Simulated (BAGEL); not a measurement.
# RI-MP2/def2-TZVPP (density fitting with cc-pvqz-jkfit) run of CH2Se (methaneselone)

What is the energy change on altering one bond length of CH2Se (methaneselone) at RI-MP2/def2-TZVPP (density fitting with cc-pvqz-jkfit)? 

The calculation is run with BAGEL 1.2.2.

4 further runs of the same task are left out: 4 that didn't finish.

## (1) The molecule

CH2Se: 4 atoms, total charge 0, spin state singlet. As SMILES, `C=[Se]`. The shape is that of a PBE0-D4/def2-TZVP optimisation.

Bond lengths: C1–Se2 1.741 Å, C1–H3 1.087 Å, C1–H4 1.087 Å. Angles: Se2–C1–H3 121.8°, Se2–C1–H4 121.8°, H3–C1–H4 116.4°.

## (2) The energy at RI-MP2/def2-TZVPP (density fitting with cc-pvqz-jkfit)

Contents of input.json:

```json
{ "bagel": [

{
  "title": "molecule",
  "basis": "tzvpp",
  "df_basis": "cc-pvqz-jkfit",
  "angstrom": "true",
  "geometry": [
    { "atom": "C", "xyz": [      -0.129440,      -0.027430,      -0.068180 ] },
    { "atom": "Se", "xyz": [       1.384110,       0.293380,       0.729180 ] },
    { "atom": "H", "xyz": [      -0.586530,      -1.013730,      -0.053570 ] },
    { "atom": "H", "xyz": [      -0.668140,       0.747780,      -0.607410 ] }
  ]
},

{
  "title": "hf"
},

{
  "title": "mp2",
  "ncore": 10
}

]}
```

Command:

```bash
BAGEL_NUM_THREADS=1 BAGEL input.json > input.out
```

What it wrote:

```text
* using 1 threads per process

  ===============================================================
  ===============================================================

  *** Geometry ***

  { "atom" : "C", "xyz" : [     -0.244606,     -0.051835,     -0.128842 ] },
  { "atom" : "Se", "xyz" : [      2.615589,      0.554408,      1.377950 ] },
  { "atom" : "H", "xyz" : [     -1.108381,     -1.915672,     -0.101233 ] },
  { "atom" : "H", "xyz" : [     -1.262602,      1.413099,     -1.147839 ] },

  Number of auxiliary basis functions:      426

  Since a DF basis is specified, we compute 2- and 3-index integrals:
    o Being stored without compression. Storage requirement is 0.039 GB

  Number of basis functions:      107
  Number of electrons      :       42

    * METHOD: MOLECULE                             0.20

  *** RHF ***

  === Nuclear Repulsion ===
    82.5950507339

      * DIIS with orbital gradients will be used.

  === RHF iteration (tzvpp) ===
      0      -2438.79789478          0.01113358           0.06
      1      -2438.83797086          0.00491858           0.06
      2      -2438.84570033          0.00149092           0.06
      3      -2438.84656212          0.00050438           0.06
      4      -2438.84667041          0.00010373           0.06
      5      -2438.84668056          0.00004795           0.06
      6      -2438.84668380          0.00002345           0.06
      7      -2438.84668464          0.00000680           0.06
      8      -2438.84668471          0.00000192           0.06
      9      -2438.84668471          0.00000124           0.07
     10      -2438.84668471          0.00000032           0.06
     11      -2438.84668471          0.00000013           0.06
     12      -2438.84668471          0.00000003           0.06
     13      -2438.84668471          0.00000001           0.06
    * SCF iteration converged.

    * Permanent dipole moment:
           (    0.678287,     0.143773,     0.357340) a.u.

    * METHOD: HF                                   1.06

  *** RHF ***

  === Nuclear Repulsion ===
    82.5950507339

      * DIIS with orbital gradients will be used.

  === RHF iteration (tzvpp) ===
      0      -2438.84668471          0.00000000           0.06
    * SCF iteration converged.

    * Permanent dipole moment:
           (    0.678287,     0.143773,     0.357340) a.u.

  === DF-MP2 calculation ===

    * freezing 10 orbitals
    * 3-index integral transformation done
    * assembly done

      MP2 correlation energy:   -0.4342413202      0.04

      MP2 total energy:       -2439.2809260320

    * METHOD: MP2                                  0.17

  ===============================================================
```

Wall time 1.7 s (1 thread of Arm Neoverse V2, shared host); peak memory 0.12 GiB.

## (3) The distorted shape

Contents of calc.json:

```json
{ "bagel": [

{
  "title": "molecule",
  "basis": "tzvpp",
  "df_basis": "cc-pvqz-jkfit",
  "angstrom": "true",
  "geometry": [
    { "atom": "C", "xyz": [      -0.060894,       0.120477,      -0.070371 ] },
    { "atom": "Se", "xyz": [       1.452656,       0.441287,       0.726989 ] },
    { "atom": "H", "xyz": [      -0.586530,      -1.013730,      -0.053570 ] },
    { "atom": "H", "xyz": [      -0.599594,       0.895687,      -0.609601 ] }
  ]
},

{ "title": "hf" },

{ "title": "mp2", "ncore": 10 }

]}
```

Command:

```bash
BAGEL_NUM_THREADS=1 BAGEL calc.json > calc.out
```

What it wrote:

```text
* using 1 threads per process

  ===============================================================
  ===============================================================

  *** Geometry ***

  { "atom" : "C", "xyz" : [     -0.115073,      0.227669,     -0.132982 ] },
  { "atom" : "Se", "xyz" : [      2.745122,      0.833912,      1.373810 ] },
  { "atom" : "H", "xyz" : [     -1.108381,     -1.915672,     -0.101233 ] },
  { "atom" : "H", "xyz" : [     -1.133068,      1.692603,     -1.151979 ] },

  Number of auxiliary basis functions:      426

  Since a DF basis is specified, we compute 2- and 3-index integrals:
    o Being stored without compression. Storage requirement is 0.039 GB

  Number of basis functions:      107
  Number of electrons      :       42

    * METHOD: MOLECULE                             0.20

  *** RHF ***

  === Nuclear Repulsion ===
    81.8280145497

      * DIIS with orbital gradients will be used.

  === RHF iteration (tzvpp) ===
      0      -2438.78550767          0.01016581           0.06
      1      -2438.82441350          0.00408710           0.06
      2      -2438.83037872          0.00129351           0.06
      3      -2438.83107532          0.00039324           0.06
      4      -2438.83114073          0.00009671           0.06
      5      -2438.83114730          0.00003501           0.06
      6      -2438.83114879          0.00001678           0.06
      7      -2438.83114922          0.00000609           0.06
      8      -2438.83114927          0.00000218           0.06
      9      -2438.83114928          0.00000123           0.06
     10      -2438.83114928          0.00000034           0.07
     11      -2438.83114928          0.00000018           0.06
     12      -2438.83114928          0.00000003           0.06
     13      -2438.83114928          0.00000001           0.06
    * SCF iteration converged.

    * Permanent dipole moment:
           (    0.650120,     0.127867,     0.345355) a.u.

    * METHOD: HF                                   1.01

  *** RHF ***

  === Nuclear Repulsion ===
    81.8280145497

      * DIIS with orbital gradients will be used.

  === RHF iteration (tzvpp) ===
      0      -2438.83114928          0.00000000           0.06
    * SCF iteration converged.

    * Permanent dipole moment:
           (    0.650121,     0.127867,     0.345355) a.u.

  === DF-MP2 calculation ===

    * freezing 10 orbitals
    * 3-index integral transformation done
    * assembly done

      MP2 correlation energy:   -0.4367475627      0.04

      MP2 total energy:       -2439.2678968433

    * METHOD: MP2                                  0.16

  ===============================================================
```

Wall time 1.6 s (1 thread of Arm Neoverse V2, shared host); peak memory 0.12 GiB.

## (4) Results

At RI-MP2/def2-TZVPP (density fitting with cc-pvqz-jkfit), 10 core orbitals frozen:

| quantity | value |
| --- | --- |
| first shape: total energy | -2439.28093 Eh |
| first shape: correlation energy (10 core orbitals frozen) | -434.2 mEh |
| distorted shape: total energy | -2439.26790 Eh |
| distorted shape: correlation energy (10 core orbitals frozen) | -436.7 mEh |
| energy change with the C1–H3 bond stretched from 1.087 to 1.250 Å | 0.355 eV |

**Reading.** With the C1–H3 bond stretched from 1.087 to 1.250 Å the energy rises by 0.35 eV (34.2 kJ/mol). The first shape isn't relaxed at this level, so the change isn't measured from a minimum.
